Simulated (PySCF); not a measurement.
# C5H6F3P: runs on many settings

Aim: see how C5H6F3P (`FC(F)(F)C1=CCPC1`) answers to the choice of functional, basis, grid and SCF options.

Programs: PySCF 2.14.0, with density-fitted response routines of our own. Each step states its level of theory. These are calculated values for one molecule, in the gas phase or a continuum, unless marked as measured. Atoms are numbered from 0 throughout.

### 1 The starting structure

15 atoms, charge 0, multiplicity 1; geometry from: GFN2-xTB.

Bonds of the start (Å): F0–C1 1.35, C1–F2 1.35, C1–F3 1.34, C1–C4 1.49, C4–C5 1.33, C5–C6 1.49, C6–P7 1.88, P7–C8 1.87, C8–C4 1.50, C5–H9 1.08, C6–H10 1.10, C6–H11 1.09, P7–H12 1.40, C8–H13 1.09, C8–H14 1.10.

### 2 NMR shieldings: PBE0/pcSseg-1

The job: settings as JSON, then the geometry in Å.

```
{"job": {"kind": "nmr", "xc": "PBE0", "basis": "pcSseg-1"}, "charge": 0, "multiplicity": 1}
F      2.664761     0.369302    -0.617750
C      1.946346    -0.378693     0.241854
F      2.412245    -0.080085     1.469408
F      2.282312    -1.655020     0.007163
C      0.479721    -0.122307     0.118309
C     -0.423768    -1.039336    -0.197704
C     -1.839941    -0.569483    -0.227913
P     -1.775027     1.304833    -0.240978
C     -0.018939     1.263030     0.407513
H     -0.187889    -2.071923    -0.399165
H     -2.364761    -0.917155     0.668486
H     -2.390553    -0.947759    -1.090767
H     -1.371163     1.368151    -1.584958
H      0.593785     2.034947    -0.062497
H     -0.011544     1.449487     1.487085
```

Level: GIAO PBE0/pcSseg-1 NMR shielding, non-relativistic, gas phase.

Started as:

```bash
OMP_NUM_THREADS=1 python probes_run.py task.json out
```

The driver reads the jobs from task.json and runs them one after another.

Log:

```text
coarse grid: 14032 points
cycle   1  E = -834.1084660537  dE =  1.436e+00  |g| = 8.941e-01  |ddm| = 3.681e+00
cycle   2  E = -833.9698364224  dE =  1.386e-01  |g| = 1.324e+00  |ddm| = 1.180e+00
cycle   3  E = -834.2455348159  dE = -2.757e-01  |g| = 9.225e-02  |ddm| = 7.483e-01
cycle   4  E = -834.2463627389  dE = -8.279e-04  |g| = 7.177e-02  |ddm| = 1.474e-01
cycle   5  E = -834.2476397033  dE = -1.277e-03  |g| = 1.110e-02  |ddm| = 7.364e-02
cycle   6  E = -834.2476638420  dE = -2.414e-05  |g| = 3.982e-03  |ddm| = 1.301e-02
cycle   7  E = -834.2476675738  dE = -3.732e-06  |g| = 5.736e-04  |ddm| = 5.474e-03
final grid: 135016 points
cycle   8  E = -834.3216647511  dE = -4.724e-05  |g| = 8.459e-03  |ddm| = 3.430e-02
cycle   9  E = -834.3216515164  dE =  1.323e-05  |g| = 1.168e-02  |ddm| = 1.971e-02
cycle  10  E = -834.3216816749  dE = -3.016e-05  |g| = 5.588e-04  |ddm| = 1.176e-02
cycle  11  E = -834.3216817172  dE = -4.230e-08  |g| = 2.605e-04  |ddm| = 5.955e-04
cycle  12  E = -834.3216817271  dE = -9.861e-09  |g| = 1.104e-04  |ddm| = 2.734e-04
cycle  13  E = -834.3216817300  dE = -2.869e-09  |g| = 2.971e-05  |ddm| = 1.303e-04
cycle  14  E = -834.3216817302  dE = -2.030e-10  |g| = 7.975e-06  |ddm| = 4.131e-05
converged SCF energy = -834.3216817302

GIAO shielding tensors (ppm)
atom      isotropic    diamagn.    paramagn.     s11        s22        s33       span
  0 F      251.360     473.169    -221.809    164.274    249.263    340.543    176.269
  1 C       54.774     239.674    -184.900     50.154     52.972     61.195     11.041
  2 F      251.481     472.961    -221.480    165.260    248.389    340.795    175.535
  3 F      261.513     473.524    -212.012    181.542    248.855    354.141    172.599
  4 C       42.653     265.703    -223.049    -54.785     64.991    117.754    172.539
  5 C       41.552     252.400    -210.848    -57.995     39.518    143.133    201.128
  6 C      154.571     254.290     -99.718    129.558    153.556    180.600     51.043
  7 P      393.948     963.778    -569.830    277.358    440.339    464.147    186.789
  8 C      157.593     249.340     -91.747    132.452    157.758    182.568     50.117
  9 H       24.875      32.602      -7.727     21.824     24.583     28.218      6.394
 10 H       28.935      29.807      -0.872     24.323     26.665     35.818     11.495
 11 H       29.105      29.871      -0.766     24.691     26.494     36.131     11.441
 12 H       28.172      29.294      -1.123     24.055     26.480     33.980      9.925
 13 H       29.064      29.806      -0.742     24.078     28.435     34.680     10.602
 14 H       28.891      29.495      -0.604     23.328     28.229     35.117     11.789
```

Run time: 29 s. Hardware: 1 thread of Arm Neoverse V2, shared host; peak memory 0.84 GiB.

The references, computed at this level on geometries of the same kind, shield at (ppm): ¹H TMS 31.72, ¹³C TMS 186.9, ¹⁹F CFCl3 170.9, ³¹P H3PO4 318.4. Their shielding less the atom's gives the shift. The references are single molecules in the gas phase, so shifts against H2O, NH3, PH3, H3PO4 or CFCl3 are not on the usual liquid scales and can be off by tens of ppm. Atoms listed in one row are averaged.

| atoms | environment | σ (ppm) | δ (ppm) | δ scaled to CDCl3 |
| --- | --- | --- | --- | --- |
| C5 | alkene CH | 41.6 | 145.4 | 140.0 |
| C4 | fully substituted alkene carbon | 42.7 | 144.3 | 138.9 |
| C1 | CF3 carbon | 54.8 | 132.2 | 127.1 |
| C6 | allylic sp3 CH2 bonded to P | 154.6 | 32.4 | 29.7 |
| C8 | allylic sp3 CH2 bonded to P | 157.6 | 29.3 | 26.7 |
| H9 | hydrogen on an alkene CH | 24.88 | 6.84 | 6.56 |
| H12 | hydrogen on a phosphorus bonded to 2 C, in a 5-membered ring | 28.17 | 3.55 | – |
| H13, H14 | hydrogen on an allylic sp3 CH2 bonded to P | 28.98 | 2.74 | 2.69 |
| H10, H11 | hydrogen on an allylic sp3 CH2 bonded to P | 29.02 | 2.70 | 2.65 |
| F0, F2, F3 | fluorine of a CF3 group | 254.8 | -83.8 | – |
| P7 | phosphorus bonded to 2 C, H, in a 5-membered ring | 393.9 | -75.6 | – |

The scaled column applies a straight-line fit of computed shieldings to shifts measured in CDCl3; 19F shifts take a fit of their own (root-mean-square error 0.16 ppm for H, 1.9 ppm for C).

Charges from the same density, by scheme (e):

| atoms | Mulliken | IAO | Hirshfeld | ESP fit |
| --- | --- | --- | --- | --- |
| F0, F2, F3 | -0.27 | -0.28 | -0.10 | -0.16 |
| C1 | 0.93 | 0.80 | 0.26 | 0.39 |
| C4 | -0.47 | -0.07 | -0.04 | -0.14 |
| C5 | 0.02 | -0.12 | -0.04 | -0.24 |
| C6 | -0.42 | -0.44 | -0.11 | 0.21 |
| P7 | 0.28 | 0.34 | 0.12 | -0.36 |
| C8 | -0.35 | -0.44 | -0.12 | 0.22 |

Mayer bond orders: F0–C1 0.98, C1–F2 0.99, C1–F3 1.00, C1–C4 1.00, C4–C5 1.83, C5–C6 1.01, C6–P7 0.98, P7–C8 0.97, C8–C4 1.01.

Ring of atoms C4, C5, C6, P7, C8: NICS(0) -3.4, NICS(1) -3.4, NICS(1)zz -2.0 ppm (means of both faces). The ring holds saturated atoms, so no π current runs round it: these values come from its σ bonds, any local π bonds and neighbouring rings, and say nothing of aromaticity.

The fields below are evaluated on a grid from the run's orbitals.

Frontier orbitals at PBE0/pcSseg-1, with the share of their density that lies nearest to each atom:

| orbital | energy (eV) | lies on |
| --- | --- | --- |
| HOMO | -7.47 | P7 64 %; H12 8 %; C6, C8 about 6 % each |
| LUMO | -0.64 | C4, C5 about 30 % each; H9 8 % |

ELF in a plane through or near 8 of the atoms.

Ten even steps from ' ' (0.00) to '@' (1.00):
```
                                                        
                                                        
                                      ....              
                      ::--..      ..==****++::          
                    **%%@@##--  ..--##%%@@%%**--        
                  ::@@@@@@@@##--==++##@@@@@@%%##..      
                    ##@@@@%%####**::::::%%@@@@##::      
                    ..--**----%%**::##--::%%**==..      
                ..  ..--%%%%##++++--..::++++::..        
              ::----****==**++  ..**@@%%**::            
            ..--::**@@%%--==##==****::++**==..          
            ..==----##**++%%++::@@%%--**@@%%**::        
          ::++####**..  --++::--##%%++%%@@@@##--        
        ::++%%**++%%==  ::@@@@@@**::..++####==..        
        ..--**%%%%%%--  ==@@@@@@##..  ......            
            ..::--::    ::@@@@@@**                      
                          **##**..                      
                                                        
                                                        
                                                        
```
The map spans 10.5 Å across and 9.4 Å up, centred on the molecule. Atoms in the plane (x, y in Å): C1 (-2.0, -0.4), F3 (-2.3, -1.7), C4 (-0.5, -0.1), C5 (0.4, -1.1), C6 (1.8, -0.6), P7 (1.8, 1.3), H9 (0.2, -2.1), H13 (-0.5, 2.0).

log10 of the density (e/Å³) in the same plane.

Ten even steps from ' ' (-4.0) to '@' (1.9):
```
                                                        
                                    ......              
                    ....::::::::::::::::::::....        
                  ..::----------------------::::..      
                ..::====++==================----::..    
              ..::--++++******++++++****++++==--::..    
        ....::::--==++**####********##****++====--....  
      ..----========++++**####****##@@%%**++====::....  
      ::--==++++++++++++************##****++==--::..    
    ..::====++**********####**++++********++==--::..    
    ..::====++**%%%%####%%####******##****++==--::..    
      ::--==++**####******##############****==--::..    
      ::====**######++++****##%%**********++==--::..    
      ::==++**%%@@##++==++**##****++++++++==----::      
      ..--==**####**++==++******++========--::::..      
        ::--========----====++++==--::::::::..          
          ..::------::::::--------::......              
                        ..::::::....                    
                                                        
                                                        
```
The map spans 10.5 Å across and 9.4 Å up, centred on the molecule. Atoms in the plane (x, y in Å): C1 (-2.0, -0.4), F3 (-2.3, -1.7), C4 (-0.5, -0.1), C5 (0.4, -1.1), C6 (1.8, -0.6), P7 (1.8, 1.3), H9 (0.2, -2.1), H13 (-0.5, 2.0).

On the surface of density 0.002 e/bohr³ the electrostatic potential runs from -0.76 V near P7 to 1.09 V near H9.

### 3 Excited states and response: PBE0/def2-SVPD

The job, as its differences from that of step 2:

```diff
@@ -1,2 +1,2 @@
-{"job": {"kind": "nmr", "xc": "PBE0", "basis": "pcSseg-1"}, "charge": 0, "multiplicity": 1}
+{"job": {"kind": "uv", "xc": "PBE0", "basis": "def2-SVPD", "nstates": 6, "ntriplets": 2}, "charge": 0, "multiplicity": 1}
 F      2.664761     0.369302    -0.617750
```

Method: TDDFT PBE0/def2-SVPD, vertical, gas phase, core orbitals frozen in the response.

Log:

```text
coarse grid: 14032 points
cycle   1  E = -833.7025764492  dE =  1.371e+00  |g| = 8.424e-01  |ddm| = 6.620e+00
cycle   2  E = -833.5753013345  dE =  1.273e-01  |g| = 1.235e+00  |ddm| = 2.795e+00
cycle   3  E = -833.8315624118  dE = -2.563e-01  |g| = 9.236e-02  |ddm| = 1.816e+00
cycle   4  E = -833.8326132585  dE = -1.051e-03  |g| = 6.559e-02  |ddm| = 2.778e-01
cycle   5  E = -833.8336960772  dE = -1.083e-03  |g| = 1.134e-02  |ddm| = 1.409e-01
cycle   6  E = -833.8337232086  dE = -2.713e-05  |g| = 3.545e-03  |ddm| = 2.879e-02
cycle   7  E = -833.8337262014  dE = -2.993e-06  |g| = 6.024e-04  |ddm| = 1.049e-02
final grid: 135016 points
cycle   8  E = -833.9388108884  dE = -4.054e-05  |g| = 8.731e-03  |ddm| = 1.478e-01
cycle   9  E = -833.9387956219  dE =  1.527e-05  |g| = 1.211e-02  |ddm| = 3.991e-02
cycle  10  E = -833.9388289528  dE = -3.333e-05  |g| = 5.371e-04  |ddm| = 2.357e-02
cycle  11  E = -833.9388290000  dE = -4.721e-08  |g| = 2.350e-04  |ddm| = 1.491e-03
cycle  12  E = -833.9388290097  dE = -9.704e-09  |g| = 1.062e-04  |ddm| = 5.268e-04
cycle  13  E = -833.9388290125  dE = -2.772e-09  |g| = 2.887e-05  |ddm| = 2.621e-04
cycle  14  E = -833.9388290127  dE = -2.101e-10  |g| = 7.167e-06  |ddm| = 8.599e-05
converged SCF energy = -833.9388290127

Static polarisability (au): isotropic 82.314, principal 66.534 84.946 95.462

Singlet excitations
state   eV       nm        f      main configurations
  1   5.4869    226.0   0.00103   H->L 0.99
  2   6.4709    191.6   0.02265   H-1->L 0.42, H->L+1 0.29, H->L+2 0.25
  3   6.4819    191.3   0.03019   H->L+1 0.68, H-1->L 0.19, H->L+2 0.10
  4   6.8523    180.9   0.14214   H->L+2 0.57, H-1->L 0.25, H-1->L+2 0.11
  5   7.0616    175.6   0.00767   H-1->L+1 0.98
  6   7.4035    167.5   0.07197   H-1->L+2 0.85

Triplet excitations (Tamm-Dancoff, eV): 4.1680 5.0727
```

It took 44 s on 1 thread of Arm Neoverse V2, shared host; peak memory 0.91 GiB.

Frontier orbitals and where they lie:

| orbital | eV | atoms |
| --- | --- | --- |
| HOMO−3 | -10.19 | P7 30 %, H12 22 %, C8 12 % |
| HOMO−2 | -9.80 | P7 27 %, C6 26 %, C8 23 % |
| HOMO−1 | -8.04 | C4 29 %, C5 26 %, C6 9 % |
| HOMO | -7.44 | P7 63 %, C8 8 %, C6 8 % |
| LUMO | -0.71 | C5 31 %, C4 27 %, C6 8 % |
| LUMO+1 | 0.22 | P7 28 %, C6 13 %, H12 12 % |
| LUMO+2 | 0.46 | P7 36 %, C6 12 %, C8 11 % |

With each of the 6 states as a Gaussian band of 0.4 eV half-width at 1/e, the curve within the window shown has maxima at 181 nm (ε 7,300) L/(mol cm). Beyond the last state computed it falls off for lack of states. The curve at chosen wavelengths:

```json
{"nm": "161", "ε (L/mol/cm)": "1746"}
{"nm": "165", "ε (L/mol/cm)": "3142"}
{"nm": "168", "ε (L/mol/cm)": "4076"}
{"nm": "172", "ε (L/mol/cm)": "5233"}
{"nm": "176", "ε (L/mol/cm)": "6451"}
{"nm": "179", "ε (L/mol/cm)": "7138"}
{"nm": "183", "ε (L/mol/cm)": "7213"}
{"nm": "187", "ε (L/mol/cm)": "6261"}
{"nm": "190", "ε (L/mol/cm)": "5157"}
{"nm": "194", "ε (L/mol/cm)": "3607"}
{"nm": "198", "ε (L/mol/cm)": "2276"}
{"nm": "201", "ε (L/mol/cm)": "1505"}
{"nm": "205", "ε (L/mol/cm)": "792"}
{"nm": "209", "ε (L/mol/cm)": "380"}
{"nm": "213", "ε (L/mol/cm)": "175"}
{"nm": "216", "ε (L/mol/cm)": "103"}
{"nm": "220", "ε (L/mol/cm)": "63"}
{"nm": "224", "ε (L/mol/cm)": "50"}
{"nm": "227", "ε (L/mol/cm)": "45"}
{"nm": "231", "ε (L/mol/cm)": "39"}
{"nm": "235", "ε (L/mol/cm)": "32"}
{"nm": "238", "ε (L/mol/cm)": "26"}
{"nm": "242", "ε (L/mol/cm)": "18"}
{"nm": "246", "ε (L/mol/cm)": "12"}
{"nm": "249", "ε (L/mol/cm)": "8"}
{"nm": "253", "ε (L/mol/cm)": "5"}
```

Leading natural transition orbitals of singlet state 4: the hole lies on P7 55 %; H12 19 %; the particle on P7 33 %; H12 17 %; H11, H13 about 10 % each.

Leading natural transition orbitals of singlet state 1: the hole lies on P7 64 %; H12 9 %; C6, C8 about 7 % each; the particle on C4, C5 about 29 % each; H9 8 %.

Ground-state properties from the same run:

| property | computed |
| --- | --- |
| dipole moment (D) | 2.18 |
| polarisability (Å³) | 12.20 |
| HOMO–LUMO gap (eV) | 6.73 |
| −ε(HOMO) (eV) | 7.44 |

### 4 TDDFT and polarisability: PBE/pcSseg-0

The job, as its differences from that of step 3:

```diff
@@ -1,2 +1,2 @@
-{"job": {"kind": "uv", "xc": "PBE0", "basis": "def2-SVPD", "nstates": 6, "ntriplets": 2}, "charge": 0, "multiplicity": 1}
+{"job": {"kind": "uv", "xc": "PBE", "basis": "pcSseg-0", "nstates": 1, "ntriplets": 0, "tda": false}, "charge": 0, "multiplicity": 1}
 F      2.664761     0.369302    -0.617750
```

Level: TDDFT PBE/pcSseg-0, vertical, gas phase, core orbitals frozen in the response.

Log:

```text
coarse grid: 14032 points
cycle   1  E = -832.7483061544  dE =  1.192e+00  |g| = 8.752e-01  |ddm| = 4.483e+00
cycle   2  E = -832.3796674186  dE =  3.686e-01  |g| = 1.714e+00  |ddm| = 2.332e+00
cycle   3  E = -832.8986347174  dE = -5.190e-01  |g| = 1.485e-01  |ddm| = 1.503e+00
cycle   4  E = -832.9016430777  dE = -3.008e-03  |g| = 1.058e-01  |ddm| = 3.248e-01
cycle   5  E = -832.9045910931  dE = -2.948e-03  |g| = 2.573e-02  |ddm| = 1.549e-01
cycle   6  E = -832.9047449055  dE = -1.538e-04  |g| = 5.890e-03  |ddm| = 4.247e-02
cycle   7  E = -832.9047540530  dE = -9.147e-06  |g| = 1.413e-03  |ddm| = 1.506e-02
final grid: 135016 points
cycle   8  E = -832.8366942160  dE = -3.176e-05  |g| = 8.135e-03  |ddm| = 3.916e-02
cycle   9  E = -832.8366695754  dE =  2.464e-05  |g| = 1.247e-02  |ddm| = 2.627e-02
cycle  10  E = -832.8367100666  dE = -4.049e-05  |g| = 1.539e-03  |ddm| = 2.032e-02
cycle  11  E = -832.8367105076  dE = -4.410e-07  |g| = 4.340e-04  |ddm| = 2.574e-03
cycle  12  E = -832.8367105527  dE = -4.518e-08  |g| = 1.808e-04  |ddm| = 8.286e-04
cycle  13  E = -832.8367105608  dE = -8.070e-09  |g| = 4.223e-05  |ddm| = 2.623e-04
cycle  14  E = -832.8367105612  dE = -3.586e-10  |g| = 8.251e-06  |ddm| = 6.164e-05
converged SCF energy = -832.8367105612

Static polarisability (au): isotropic 64.249, principal 51.282 65.449 76.016

Singlet excitations
state   eV       nm        f      main configurations
  1   4.6250    268.1   0.00168   H->L 0.99
```

Run time: 11 s. Hardware: 1 thread of Arm Neoverse V2, shared host; peak memory 0.49 GiB.

Key values: HOMO -6.19 eV, LUMO -1.63 eV; lowest singlet 4.62 eV.

(Part 1 of 2 ends here.)
